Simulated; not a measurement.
# GaAgTe3: a trial structure relaxed

Aim: relax a guessed structure of GaAgTe3 and see where it ends.

Method: DFT PBE, scalar-relativistic, plane waves, PAW.

### Step 1. The system as given

The structure is cubic, space group Pm-3m (No. 221). The conventional cell has a = 5.443 Å, b = 5.443 Å, c = 5.443 Å, α = 90.00°, β = 90.00°, γ = 90.00°. Ga (site symmetry m-3m) is surrounded by 12 Te at 3.85 Å. Ag (site symmetry m-3m) is surrounded by 6 Te at 2.72 Å. Te (site symmetry 4/mmm) is surrounded by 2 Ag at 2.72 Å and 4 Ga at 3.85 Å.

As a file:

```cif
data_structure
_symmetry_space_group_name_H-M 'Pm-3m'
_symmetry_Int_Tables_number 221
_cell_length_a 5.4434
_cell_length_b 5.4434
_cell_length_c 5.4434
_cell_angle_alpha 90.000
_cell_angle_beta 90.000
_cell_angle_gamma 90.000
_cell_volume 161.29
loop_
_atom_site_label
_atom_site_type_symbol
_atom_site_symmetry_multiplicity
_atom_site_Wyckoff_symbol
_atom_site_fract_x
_atom_site_fract_y
_atom_site_fract_z
_atom_site_occupancy
Ga1 Ga 1 a 0.00000 0.00000 0.00000 1
Ag1 Ag 1 b 0.50000 0.50000 0.50000 1
Te1 Te 3 c 0.50000 0.50000 0.00000 1
```

Recipe of the guess: species swapped into a database cell of CsPbBr3 (Pm-3m, No. 221), with Ga on the Cs sites, Ag on the Pb sites and Te on the Br sites. Lengths come from tabulated atomic sizes and are only a guess.

### Step 2. Probe: one point on a coarse mesh

Input file input.yaml:

```yaml
crystal:
  lattice:
    - [5.44340044, 0.0, 0.0]
    - [0.0, 5.44340044, 0.0]
    - [0.0, 0.0, 5.44340044]
  atoms:
    - { symbol: Ga, position: [0.0, 0.0, 0.0] }
    - { symbol: Ag, position: [0.5, 0.5, 0.5] }
    - { symbol: Te, position: [0.5, 0.5, 0.0] }
    - { symbol: Te, position: [0.5, 0.0, 0.5] }
    - { symbol: Te, position: [0.0, 0.5, 0.5] }
basis:
  ecutwfc: 420
kpoints:
  mp_grid: { grid: [4, 4, 4] }
hamiltonian:
  xc: pbe
scf:
  occupations: { method: gaussian, width: 0.1 }
  lower_state_search: "off"
output:
  forces: true
  stress: true
  eigenvalues: true
```

Command:

```bash
$ dft run input.yaml --threads 1 --pin off --max-ram 2048MiB --backend cpu --events-out ev --progress --plain --runs-dir out
```

Standard output, cut to the lines that bear on the results:

```text
[...]
SCF converged after 7 iterations
Free energy (F): -32311.468401 eV
[...]
E sigma→0 (E₀):  -32311.457179 eV
Entropy (-TS):   -0.022444 eV (-4.489 meV/atom)
Fermi energy:    7.503724 eV
[...]
--- Forces (eV/Å), atoms counted from 1 ---
  atom   1  Ga    -0.00000000     0.00000000     0.00000000
  atom   2  Ag     0.00000000    -0.00000000     0.00000000
  atom   3  Te     0.00000000    -0.00000000     0.00000000
  atom   4  Te    -0.00000000    -0.00000000    -0.00000000
  atom   5  Te     0.00000000    -0.00000000     0.00000000
[...]
--- Stress (GPa, compression-positive) ---
        1.115196       0.000000       0.000000
        0.000000       1.115196       0.000000
        0.000000       0.000000       1.115196
  P = ⅓ Tr σ = 1.1152 GPa (11.152 kbar)
--- Band table (eV; the first three rows and the last of 10) ---
[...]
```

Wall time 4.2 s (1 thread of AMD EPYC 7R43 (Zen 3), shared host); peak memory 0.49 GiB.

From the probe: pressure 1.1 GPa, largest force 0.00 eV/Å, gap on this mesh none (metal). Pressure and forces are small, so the coarse relaxation is skipped.

### Step 3. Final relaxation

Changes to input.yaml since step 2:

```diff
@@ -14,3 +14,3 @@
 kpoints:
-  mp_grid: { grid: [4, 4, 4] }
+  mp_grid: { grid: [8, 8, 8] }
 hamiltonian:
@@ -19,3 +19,2 @@
   occupations: { method: gaussian, width: 0.1 }
-  lower_state_search: "off"
 output:
@@ -24 +23,10 @@
   eigenvalues: true
+  write_density: true
+  write_potential: true
+  elf: true
+  volumetric_format: npy
+relax:
+  adjacent_minimum: "off"
+  f_tol: 0.01
+  max_steps: 80
+  cell: { stress_tol: 0.05 }
```

Command:

```bash
$ dft run input.yaml --threads 1 --pin off --max-ram 2048MiB --backend cpu --events-out ev --progress --plain --runs-dir out
```

Standard output:

```text
Warning: RAYON_NUM_THREADS=1 ignored (pool sized by the plan → 1); use --threads N
Engine: dft, x86_64-unknown-linux-gnu
Pseudopotentials: kind: paw
Pseudopotential: Ga, paw, valence charge 13, recommended cutoff 420 eV (normal), Ga.paw
Pseudopotential: Ag, paw, valence charge 19, recommended cutoff 420 eV (normal), Ag.paw
Pseudopotential: Te, paw, valence charge 16, recommended cutoff 420 eV (normal), Te.paw
Functional definition: PBE
  parameter kappa = 0.804
  parameter beta = 0.06672455060314922
  exchange = pbe_x(kappa = kappa, mu = beta*pi^2/3)
  correlation = pbe_c(beta = beta)
Crystal: 5 atoms, lattice volume = 161.291 Å³
Basis set: ecut = 420 eV, 3119 PW (Γ), exchange–correlation on 80×80×80 points (8 copies of the dense FFT grid, shifted against one another)
Bands: 48, of which v1, the nominal top of the filled ones, is band 40 counted from 1 (39 counted from 0)
Symmetry: 48 space group operations
Space group: Pm-3m (ITA 221), of the structure as read, at distance tolerance 5.4e-5 Å
k-points: 35 of 512
Non-local potential: Ga, projectors of the file, l = 0: 2, l = 1: 2, l = 2: 3, l = 3: 1
Non-local potential: Ag, projectors of the file, l = 0: 3, l = 1: 2, l = 2: 2, l = 3: 1
Non-local potential: Te, projectors of the file, l = 0: 2, l = 1: 2, l = 2: 2, l = 3: 2
PAW form: soft (Blöchl's): semilocal exchange-correlation on the pseudo side does not see the compensation charge
PAW one-centre angular grid: Ga, 590 points (default); XC on 64 Gauss nodes
PAW one-centre angular grid: Ag, 590 points (default); XC on 64 Gauss nodes
PAW one-centre angular grid: Te, 590 points (default); XC on 64 Gauss nodes
Initial density: superposition of atomic densities (neutral atoms: chi_scale 0, normalization atom), corrected by the library's trained network
Initial wavefunctions: pseudopotential atomic-orbital guess
Functional: x = pbe(κ = 0.804, μ = 0.2195149727645171), c = pbe(β = 0.06672455060314922)
SCF iter   1: F=—  HF=-32311.440883 eV  |F-HF|=—  |Δ(HF+E_count)|=         —  Δρ=1.22e-3  dr2=3.84e-3  ethr=1.77e-3  ⟨swp⟩=7.8  Hψ=6697  notcnv=0  defer=4
preconditioner: auto → LDOS  [metal: Δε(μ)=0.026 eV  Ē_g=10.551 eV  σ=0.100 eV  W_gap=0.14  n_scr=32 (ndim 8)  ℏωp=18.9 eV  f_vac=0.021  D(μ)=6.54/eV (n_scr^D=56)  β→1.0]
SCF iter   2: F=—  HF=-32311.441850 eV  |F-HF|=—  |Δ(HF+E_count)|=   9.67e-4  Δρ=6.50e-4  dr2=6.31e-4  ethr=4.80e-6  ⟨swp⟩=3.4  Hψ=3698  notcnv=0  defer=6
SCF iter   3: F=—  HF=-32311.441868 eV  |F-HF|=—  |Δ(HF+E_count)|=   1.86e-5  Δρ=5.46e-4  dr2=3.90e-4  ethr=7.88e-7  ⟨swp⟩=2.0  Hψ=2966  notcnv=0  defer=6
SCF iter   4: F=—  HF=-32311.441640 eV  |F-HF|=—  |Δ(HF+E_count)|=   2.28e-4  Δρ=1.54e-4  dr2=3.68e-5  ethr=4.88e-7  ⟨swp⟩=2.0  Hψ=2275  notcnv=0  defer=6
SCF iter   5: F=—  HF=-32311.441629 eV  |F-HF|=—  |Δ(HF+E_count)|=   1.09e-5  Δρ=5.94e-5  dr2=3.48e-6  ethr=4.60e-8  ⟨swp⟩=2.0  Hψ=2323  notcnv=0  defer=6
SCF iter   6: F=—  HF=-32311.441632 eV  |F-HF|=—  |Δ(HF+E_count)|=   2.42e-6  Δρ=2.08e-5  dr2=7.30e-7  ethr=4.35e-9  ⟨swp⟩=2.0  Hψ=2993  notcnv=0  defer=6
SCF iter   7: F=-32311.441632 eV  HF=-32311.441632 eV  |F-HF|=1.20e-8  |Δ(HF+E_count)|=   1.10e-7  Δρ=3.07e-6  dr2=3.11e-8  ethr=1.25e-10  ⟨swp⟩=12.6  Hψ=12633  notcnv=0
SCF 1 converged in 7 iterations: F = -32311.441632 eV  dr2 = 3.11e-8
relax step   1: F+E_penalty+E_count = -32311.44163183 eV  Δ(F+E_penalty+E_count) = +0.000e0 eV  max|allowed force component| = 9.193e-29 eV/Å  Δτ_max = 0.0000 Å  P = +1.140 GPa  Ω = 161.291 Å³  (7 SCF iters, dr2 threshold 1.00e-7 eV, accepted)
Crystal: 5 atoms, lattice volume = 165.886 Å³
Basis set: ecut = 420 eV, 3239 PW (Γ), exchange–correlation on 80×80×80 points (8 copies of the dense FFT grid, shifted against one another)
Initial density: handed on by an earlier stage of this run
Initial wavefunctions: those handed on with the density
iter 1 solved again at ethr=8.12e-6 eV; its pass at ethr=3.10e-3 eV (dr2=6.50e-3 eV) is discarded
SCF iter   1: F=—  HF=-32311.459497 eV  |F-HF|=—  |Δ(HF+E_count)|=         —  Δρ=1.38e-3  dr2=6.95e-3  ethr=8.12e-6  ⟨swp⟩=1.3  Hψ=7890  notcnv=0
preconditioner: auto → LDOS  [metal: Δε(μ)=0.024 eV  Ē_g=10.441 eV  σ=0.100 eV  W_gap=0.13  n_scr=32 (ndim 8)  ℏωp=18.7 eV  f_vac=0.022  D(μ)=6.73/eV (n_scr^D=56)  β→1.0]
SCF iter   2: F=—  HF=-32311.457906 eV  |F-HF|=—  |Δ(HF+E_count)|=   1.59e-3  Δρ=7.54e-4  dr2=6.88e-4  ethr=8.12e-6  ⟨swp⟩=2.3  Hψ=2841  notcnv=0
SCF iter   3: F=—  HF=-32311.457839 eV  |F-HF|=—  |Δ(HF+E_count)|=   6.68e-5  Δρ=4.95e-4  dr2=4.05e-4  ethr=8.60e-7  ⟨swp⟩=2.0  Hψ=3083  notcnv=0
SCF iter   4: F=—  HF=-32311.457747 eV  |F-HF|=—  |Δ(HF+E_count)|=   9.23e-5  Δρ=1.21e-4  dr2=2.75e-5  ethr=5.06e-7  ⟨swp⟩=2.0  Hψ=2281  notcnv=0
SCF iter   5: F=—  HF=-32311.457741 eV  |F-HF|=—  |Δ(HF+E_count)|=   5.79e-6  Δρ=3.94e-5  dr2=1.92e-6  ethr=3.44e-8  ⟨swp⟩=2.1  Hψ=3014  notcnv=0
SCF iter   6: F=-32311.457741 eV  HF=-32311.457741 eV  |F-HF|=1.35e-7  |Δ(HF+E_count)|=   1.04e-7  Δρ=1.27e-5  dr2=1.33e-7  ethr=6.25e-10  ⟨swp⟩=12.3  Hψ=14179  notcnv=0
SCF 2 converged in 6 iterations: F = -32311.457741 eV  dr2 = 1.33e-7
relax step   2: F+E_penalty+E_count = -32311.45774113 eV  Δ(F+E_penalty+E_count) = -1.611e-2 eV  max|allowed force component| = 5.606e-29 eV/Å  Δτ_max = 0.0000 Å  P = +0.069 GPa  Ω = 165.886 Å³  energy of the carried Pulay correction = -7.944e-4 eV  (6 SCF iters, dr2 threshold 5.00e-7 eV, accepted)
Crystal: 5 atoms, lattice volume = 166.191 Å³
iter 1 solved again at ethr=2.44e-8 eV; its pass at ethr=3.10e-3 eV (dr2=1.95e-5 eV) is discarded
SCF iter   1: F=—  HF=-32311.457767 eV  |F-HF|=—  |Δ(HF+E_count)|=         —  Δρ=9.17e-5  dr2=3.10e-5  ethr=2.44e-8  ⟨swp⟩=2.4  Hψ=7203  notcnv=0
preconditioner: auto → LDOS  [metal: Δε(μ)=0.021 eV  Ē_g=10.429 eV  σ=0.100 eV  W_gap=0.12  n_scr=32 (ndim 8)  ℏωp=18.7 eV  f_vac=0.022  D(μ)=6.80/eV (n_scr^D=56)  β→1.0]
SCF iter   2: F=—  HF=-32311.457772 eV  |F-HF|=—  |Δ(HF+E_count)|=   5.65e-6  Δρ=5.08e-5  dr2=3.35e-6  ethr=2.44e-8  ⟨swp⟩=2.0  Hψ=3059  notcnv=0
SCF iter   3: F=—  HF=-32311.457759 eV  |F-HF|=—  |Δ(HF+E_count)|=   1.34e-5  Δρ=3.37e-5  dr2=1.93e-6  ethr=4.19e-9  ⟨swp⟩=2.0  Hψ=3080  notcnv=0
SCF iter   4: F=—  HF=-32311.457759 eV  |F-HF|=—  |Δ(HF+E_count)|=   4.81e-7  Δρ=9.40e-6  dr2=1.63e-7  ethr=2.42e-9  ⟨swp⟩=2.0  Hψ=2278  notcnv=0
SCF iter   5: F=-32311.457759 eV  HF=-32311.457759 eV  |F-HF|=3.74e-9  |Δ(HF+E_count)|=   3.43e-8  Δρ=2.71e-6  dr2=8.97e-9  ethr=1.49e-11  ⟨swp⟩=6.9  Hψ=10630  notcnv=0
SCF 3 converged in 5 iterations: F = -32311.457759 eV  dr2 = 8.97e-9
relax step   3: F+E_penalty+E_count = -32311.45775852 eV  Δ(F+E_penalty+E_count) = -1.738e-5 eV  max|allowed force component| = 2.138e-29 eV/Å  Δτ_max = 0.0000 Å  P = +0.004 GPa  Ω = 166.191 Å³  energy of the carried Pulay correction = -8.465e-4 eV  (5 SCF iters, dr2 threshold 1.19e-8 eV, accepted)
Initial wavefunctions: pseudopotential atomic-orbital guess (no wavefunctions were taken with the density)
iter 1 solved again at ethr=3.09e-7 eV; its pass at ethr=3.10e-3 eV (dr2=2.47e-4 eV) is discarded
SCF iter   1: F=—  HF=-32311.456252 eV  |F-HF|=—  |Δ(HF+E_count)|=         —  Δρ=2.85e-4  dr2=3.37e-6  ethr=3.09e-7  ⟨swp⟩=3.7  Hψ=10622  notcnv=0
preconditioner: auto → LDOS  [metal: Δε(μ)=0.021 eV  Ē_g=10.429 eV  σ=0.100 eV  W_gap=0.11  n_scr=32 (ndim 8)  ℏωp=18.7 eV  f_vac=0.022  D(μ)=6.81/eV (n_scr^D=56)  β→1.0]
SCF iter   2: F=—  HF=-32311.458558 eV  |F-HF|=—  |Δ(HF+E_count)|=   2.31e-3  Δρ=1.89e-5  dr2=3.26e-7  ethr=4.21e-9  ⟨swp⟩=2.1  Hψ=3093  notcnv=0
SCF iter   3: F=—  HF=-32311.458558 eV  |F-HF|=—  |Δ(HF+E_count)|=   4.57e-7  Δρ=1.40e-5  dr2=1.87e-7  ethr=4.08e-10  ⟨swp⟩=2.0  Hψ=3084  notcnv=0
SCF iter   4: F=—  HF=-32311.458558 eV  |F-HF|=—  |Δ(HF+E_count)|=   2.23e-7  Δρ=5.42e-6  dr2=3.63e-8  ethr=2.34e-10  ⟨swp⟩=2.0  Hψ=2270  notcnv=0
SCF iter   5: F=—  HF=-32311.458558 eV  |F-HF|=—  |Δ(HF+E_count)|=   1.15e-8  Δρ=1.26e-6  dr2=3.02e-9  ethr=4.54e-11  ⟨swp⟩=2.1  Hψ=2992  notcnv=0
SCF iter   6: F=—  HF=-32311.458558 eV  |F-HF|=—  |Δ(HF+E_count)|=   1.34e-9  Δρ=3.69e-7  dr2=1.76e-10  ethr=3.77e-12  ⟨swp⟩=2.0  Hψ=2419  notcnv=0
SCF iter   7: F=-32311.458558 eV  HF=-32311.458558 eV  |F-HF|=2.55e-11  |Δ(HF+E_count)|=  7.28e-12  Δρ=9.41e-8  dr2=1.86e-11  ethr=1.00e-12  ⟨swp⟩=7.0  Hψ=8131  notcnv=0
SCF 4 converged in 7 iterations: F = -32311.458558 eV  dr2 = 1.86e-11
relax step   4: F+E_penalty+E_count = -32311.45855783 eV  Δ(F+E_penalty+E_count) = -7.993e-4 eV  max|allowed force component| = 2.159e-29 eV/Å  Δτ_max = 0.0000 Å  P = +0.001 GPa  Ω = 166.191 Å³  stress off target by 6.01e-4 GPa  SCF on the basis re-selected at this cell (its energy is not comparable with the rows above)  (7 SCF iters)
basis re-selected at this cell: Δ(F+E_penalty+E_count) = -7.993e-4 eV, ΔP = -0.003 GPa vs the last step (what re-selecting the basis moved, of the pressure what is left beyond the Pulay correction that the steps carried, after the strain that the cell walked since its last selection, with what the two solves' SCF thresholds leave and, on support functions, any second-order correction that the steps lacked; it is no measure of the basis error at this ecutwfc). This SCF's stress stands 6.01e-4 GPa from its target on what of the cell is left free (relax.cell.stress_tol is 5.00e-2 GPa) and its largest allowed force component is 2.16e-29 eV/Å (relax.f_tol is 1.00e-2 eV/Å): within both
SCF converged after 7 iterations
Free energy (F): -32311.458558 eV
Harris-Foulkes:  -32311.458558 eV  (|F-HF|=2.55e-11)
Internal energy: -32311.424529 eV  (E = F + TS)
E sigma→0 (E₀):  -32311.441543 eV
Entropy (-TS):   -0.034029 eV (-6.806 meV/atom)
Fermi energy:    7.029310 eV
--- Per-component energies (eV) ---
  E_band       = -1345.856562
  E_kinetic    = 1176.531229
  E_local      = -10195.337931  (includes V_loc(G=0)·N_el)
  E_nonlocal   = -431.914713
  E_hartree    = 5326.873139
  E_xc         = -623.463310
  E_vxc        = -599.966934  (∫ρ·V_xc dr)
  E_paw        = -19869.659079  (= ΣΔE_a)
  E_vpaw       = -1948.914037  (= ΣTr[D̂ρ^β])
  E_aug_tail   = -0.000444  (compensation charges beyond the density's cutoff)
  E_ewald      = -7694.453419
  E_smearing   = -0.034029  (= −TS)
  E_closure    = -0.000000  (closes the sum)
  Σ components = -32311.458558   (vs F -32311.458558, Δ=0.00e0)
--- Forces (eV/Å), atoms counted from 1 ---
  atom   1  Ga    -0.00000000    -0.00000000     0.00000000
  atom   2  Ag     0.00000000    -0.00000000     0.00000000
  atom   3  Te     0.00000000     0.00000000     0.00000000
  atom   4  Te     0.00000000     0.00000000     0.00000000
  atom   5  Te     0.00000000    -0.00000000     0.00000000
  max |Σ_I F_I| component: 5.31e-29 eV/Å
--- Stress (GPa, compression-positive) ---
        0.000601       0.000000       0.000000
        0.000000       0.000601      -0.000000
        0.000000      -0.000000       0.000601
  P = ⅓ Tr σ = 0.0006 GPa (0.006 kbar)
--- Band table (eV; the first three rows and the last of 35) ---
  k-point 0: bands = ["-85.3888", "-48.8674", "-48.8674", "-48.8674", "-29.5244", "-29.5206", "-29.5206", "-29.4784", "-29.4784", "-29.4784", "-29.4695", "-29.4695", "-29.4695", "-29.3733", "-29.3733", "-29.3733", "-29.3728", "-29.3728", "-29.3687", "-7.6937", "-7.6937", "-7.6932", "-7.6932", "-7.6932", "-4.5943", "-3.1321", "-3.1321", "2.2418", "2.2418", "2.2418", "2.7054", "2.7912", "2.7912", "3.4579", "3.4579", "3.4579", "6.5429", "6.5429", "6.5429", "6.9133", "6.9133", "6.9133", "8.5787", "10.8278", "10.8278", "10.8278", "11.9138", "11.9138"]
  k-point 1: bands = ["-85.3888", "-48.8675", "-48.8674", "-48.8674", "-29.5242", "-29.5206", "-29.5205", "-29.4784", "-29.4780", "-29.4780", "-29.4699", "-29.4699", "-29.4695", "-29.3733", "-29.3733", "-29.3733", "-29.3728", "-29.3727", "-29.3689", "-7.6937", "-7.6936", "-7.6932", "-7.6932", "-7.6932", "-4.5470", "-3.1610", "-3.1293", "2.2149", "2.2149", "2.2420", "2.2871", "2.6695", "2.7922", "3.5246", "3.5246", "4.0179", "6.4588", "6.5022", "6.5022", "6.6653", "6.8752", "6.8752", "9.0599", "10.4581", "10.6734", "10.6734", "12.1850", "12.1916"]
  k-point 2: bands = ["-85.3888", "-48.8675", "-48.8674", "-48.8674", "-29.5237", "-29.5206", "-29.5202", "-29.4784", "-29.4771", "-29.4771", "-29.4708", "-29.4708", "-29.4695", "-29.3733", "-29.3733", "-29.3733", "-29.3728", "-29.3723", "-29.3693", "-7.6936", "-7.6934", "-7.6934", "-7.6934", "-7.6932", "-4.4173", "-3.2480", "-3.1228", "1.7224", "2.1570", "2.1570", "2.2426", "2.5381", "2.7947", "3.6902", "3.6902", "4.7725", "6.2730", "6.3171", "6.3171", "6.3410", "6.8726", "6.8726", "9.6666", "10.1750", "10.3749", "10.3749", "12.8765", "12.9145"]
  k-point 34: bands = ["-85.3888", "-48.8677", "-48.8677", "-48.8677", "-29.5198", "-29.5198", "-29.5198", "-29.4745", "-29.4745", "-29.4745", "-29.4733", "-29.4733", "-29.4733", "-29.3746", "-29.3726", "-29.3726", "-29.3713", "-29.3713", "-29.3713", "-7.6943", "-7.6943", "-7.6943", "-7.6925", "-7.6925", "-3.3318", "-3.3318", "-3.3318", "1.1625", "1.2437", "1.2437", "1.8410", "1.8410", "1.8410", "2.5770", "4.5600", "4.5600", "4.5600", "7.9553", "7.9553", "7.9553", "9.0565", "9.0565", "11.0386", "11.0386", "11.0386", "12.0758", "12.0758", "12.0758"]
--- Relaxed structure (3 steps of the walk, 3 accepted, 1 SCFs on fresh bases) ---
  F+E_penalty+E_count = -32311.45855783 eV   max|allowed force component| = 2.159e-29 eV/Å   (the final SCF, on the basis selected at the relaxed cell)
  cell:  # Å, volume = 166.1914 Å³
    - [5.497975842745673, -5.135813185032629e-34, 8.9876730738071e-34]
    - [-1.283953296258157e-34, 5.497975842745673, 1.2839532962581572e-34]
    - [8.9876730738071e-34, 1.2839532962581572e-34, 5.497975842745673]
  atoms:
    - { symbol: Ga, position: [-3.431957774639894e-34, -4.953341118038718e-35, 8.255568530070424e-36] }
    - { symbol: Ag, position: [0.5, 0.5, 0.5] }
    - { symbol: Te, position: [0.5, 0.5, 2.594607252304632e-35] }
    - { symbol: Te, position: [0.5, 4.0452285797345814e-34, 0.5] }
    - { symbol: Te, position: [-2.429495881706203e-34, 0.5, 0.5] }
```

Wall time 60 s (1 thread of AMD EPYC 7R43 (Zen 3), shared host); peak memory 0.62 GiB.

The steps of the relaxation:

| step | E - E(step 1) (eV/cell) | largest force component (eV/Å) | pressure (GPa) | volume (Å³) |
| --- | --- | --- | --- | --- |
| 1 | 0.0000 | 0.0000 | 1.14 | 161.29 |
| 2 | -0.0161 | 0.0000 | 0.07 | 165.89 |
| 3 | -0.0161 | 0.0000 | 0.00 | 166.19 |
| 4 | -0.0169 | 0.0000 | 0.00 | 166.19 |

Step 1 is the start. Step 4 repeats the geometry before it on a plane-wave basis chosen anew for that cell, so its energy is not comparable with the rows above.

|  | before | after | change |
| --- | --- | --- | --- |
| a (Å) | 5.443 | 5.498 | +1.0 % |
| b (Å) | 5.443 | 5.498 | +1.0 % |
| c (Å) | 5.443 | 5.498 | +1.0 % |
| volume (Å³/atom) | 32.26 | 33.24 | +3.0 % |
| shortest distance (Å) | 2.722 | 2.749 | +1.0 % |
| space group (0.01 Å) | Pm-3m | Pm-3m | same |

The run keeps the 48 symmetry operations of the start, so it could not have lowered the symmetry.

Density in the ac plane at y = 0.500 (fractional), which holds Ag and Te.

Values in e/Å³, 12 rows by 12 columns:
```
 0.02  0.03  0.06  0.17  0.56  3.22  7.80  3.22  0.56  0.17  0.06  0.03
 0.06  0.06  0.06  0.11  0.27  0.57  0.85  0.57  0.27  0.11  0.06  0.06
 0.20  0.17  0.11  0.09  0.15  0.27  0.35  0.27  0.15  0.09  0.11  0.17
 0.84  0.56  0.27  0.15  0.23  0.66  1.19  0.66  0.23  0.15  0.27  0.56
 7.80  3.22  0.57  0.27  0.66  4.79 10.05  4.79  0.66  0.27  0.57  3.22
17.53  7.80  0.85  0.35  1.19 10.05 21.12 10.05  1.19  0.35  0.85  7.80
 7.80  3.22  0.57  0.27  0.66  4.79 10.05  4.79  0.66  0.27  0.57  3.22
 0.84  0.56  0.27  0.15  0.23  0.66  1.19  0.66  0.23  0.15  0.27  0.56
 0.20  0.17  0.11  0.09  0.15  0.27  0.35  0.27  0.15  0.09  0.11  0.17
 0.06  0.06  0.06  0.11  0.27  0.57  0.85  0.57  0.27  0.11  0.06  0.06
 0.02  0.03  0.06  0.17  0.56  3.22  7.80  3.22  0.56  0.17  0.06  0.03
 0.01  0.02  0.06  0.20  0.84  7.80 17.53  7.80  0.84  0.20  0.06  0.02
```
Columns run along a and rows up along c, over one cell in 12 and 12 even steps from the bottom left corner. Atoms in the plane (fractional): Ag at (0.50, 0.50), Te at (0.50, 0.00), Te at (1.00, 0.50).

ELF in the same plane.

Values, 12 rows by 12 columns:
```
0.05 0.06 0.23 0.64 0.55 0.29 0.09 0.29 0.55 0.64 0.23 0.06
0.36 0.23 0.13 0.32 0.55 0.49 0.46 0.49 0.55 0.32 0.13 0.23
0.72 0.64 0.32 0.16 0.25 0.34 0.37 0.34 0.25 0.16 0.32 0.64
0.53 0.55 0.55 0.25 0.18 0.25 0.30 0.25 0.18 0.25 0.55 0.55
0.10 0.29 0.49 0.34 0.25 0.52 0.63 0.52 0.25 0.34 0.49 0.29
0.34 0.09 0.46 0.37 0.30 0.63 0.87 0.63 0.30 0.37 0.46 0.09
0.10 0.29 0.49 0.34 0.25 0.52 0.63 0.52 0.25 0.34 0.49 0.29
0.53 0.55 0.55 0.25 0.18 0.25 0.30 0.25 0.18 0.25 0.55 0.55
0.72 0.64 0.32 0.16 0.25 0.34 0.37 0.34 0.25 0.16 0.32 0.64
0.36 0.23 0.13 0.32 0.55 0.49 0.46 0.49 0.55 0.32 0.13 0.23
0.05 0.06 0.23 0.64 0.55 0.29 0.09 0.29 0.55 0.64 0.23 0.06
0.02 0.05 0.36 0.72 0.53 0.10 0.34 0.10 0.53 0.72 0.36 0.05
```
Columns run along a and rows up along c, over one cell in 12 and 12 even steps from the bottom left corner. Atoms in the plane (fractional): Ag at (0.50, 0.50), Te at (0.50, 0.00), Te at (1.00, 0.50).

Both are smooth PAW fields of the valence electrons: close to the nuclei they are not physical.

Maxima of ELF outside the ion cores: 0.72 beside Te, off the lines to its neighbours, 1.4 Å from Te.

### Step 4. Outcome

```
                              quantity                                                                      value
symmetry at the end (tolerance 0.05 Å)                                                space group Pm-3m (No. 221)
                     conventional cell  a = 5.498 Å, b = 5.498 Å, c = 5.498 Å, α = 90.00°, β = 90.00°, γ = 90.00°
                                volume                                                              33.24 Å³/atom
              energy over the elements                                                              +0.40 eV/atom
                       gap on the mesh                                                               none (metal)
```

In words: The space group Pm-3m (No. 221) is kept, and the volume per atom grows by 3.0 %. The formation energy is positive, so the separate elements lie lower. A structure relaxed within its symmetry needn't be a true minimum. These runs have no spin-orbit coupling; with Te it would split and shift bands.
